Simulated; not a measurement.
# Li2B: one candidate of a structure search

The task: take a trial cell of Li2B to zero force and stress.

Computed with an electronic-structure code (DFT PBE, scalar-relativistic, plane waves, PAW, unless a step's input says otherwise).

## Step 1: The starting structure

The structure is tetragonal, space group P4/mmm (No. 123). The conventional cell has a = 3.574 Å, b = 3.574 Å, c = 2.695 Å, α = 90.00°, β = 90.00°, γ = 90.00°. Around Li (site symmetry mmm) lie 4 B at 2.24 Å and 4 Li at 2.53 Å. B (site symmetry 4/mmm) has 8 Li at 2.24 Å as nearest neighbours.

Structure file:

```cif
data_structure
_symmetry_space_group_name_H-M 'P4/mmm'
_symmetry_Int_Tables_number 123
_cell_length_a 3.5742
_cell_length_b 3.5742
_cell_length_c 2.6948
_cell_angle_alpha 90.000
_cell_angle_beta 90.000
_cell_angle_gamma 90.000
_cell_volume 34.43
loop_
_atom_site_label
_atom_site_type_symbol
_atom_site_symmetry_multiplicity
_atom_site_Wyckoff_symbol
_atom_site_fract_x
_atom_site_fract_y
_atom_site_fract_z
_atom_site_occupancy
Li1 Li 2 f 0.50000 0.00000 0.00000 1
B1 B 1 b 0.00000 0.00000 0.50000 1
```

Recipe of the guess: random cell by space group and Wyckoff sites (P4/mmm, No. 123). Its size is a rough estimate.

## Step 2: Probe: one point on a coarse mesh

input.yaml

```yaml
crystal:
  lattice:
    - [3.57417149, 0.0, 0.0]
    - [0.0, 3.57417149, 0.0]
    - [0.0, 0.0, 2.69479471]
  atoms:
    - { symbol: Li, position: [0.5, 0.0, 0.0] }
    - { symbol: Li, position: [0.0, 0.5, 0.0] }
    - { symbol: B, position: [0.0, 0.0, 0.5] }
basis:
  ecutwfc: 420
kpoints:
  mp_grid: { grid: [6, 6, 6] }
hamiltonian:
  xc: pbe
scf:
  occupations: { method: gaussian, width: 0.1 }
  lower_state_search: "off"
output:
  forces: true
  stress: true
  eigenvalues: true
```

Run with:

```console
$ dft run input.yaml --threads 1 --pin off --max-ram 2560MiB --backend cpu --events-out ev --progress --plain --runs-dir out
```

Log (excerpt; [...] marks lines left out):

```text
[...]
SCF converged after 6 iterations
Free energy (F): -563.226489 eV
[...]
E sigma→0 (E₀):  -563.220452 eV
Entropy (-TS):   -0.012075 eV (-4.025 meV/atom)
Fermi energy:    3.128236 eV
[...]
--- Forces (eV/Å), atoms counted from 1 ---
  atom   1  Li     0.00000000    -0.00000000     0.00000000
  atom   2  Li     0.00000000     0.00000000     0.00000000
  atom   3  B     -0.00000000     0.00000000     0.00000000
[...]
--- Stress (GPa, compression-positive) ---
        7.305698       0.000000       0.000000
        0.000000       7.305698       0.000000
        0.000000       0.000000      -1.687097
  P = ⅓ Tr σ = 4.3081 GPa (43.081 kbar)
--- Band table (eV; the first three rows and the last of 40) ---
  k-point 0: bands = ["-41.7518", "-41.6510", "-4.4042", "2.9588", "2.9588", "7.0844", "8.1972", "12.5993", "14.2968"]
[...]
```

It took 0.9 s on 1 thread of Arm Neoverse V1, shared host; peak memory 0.27 GiB.

The probe gives pressure 4.3 GPa, largest force 0.00 eV/Å, gap on this mesh none (metal). A cheap, loose relaxation comes first.

(Continued in part 2 of 3.)
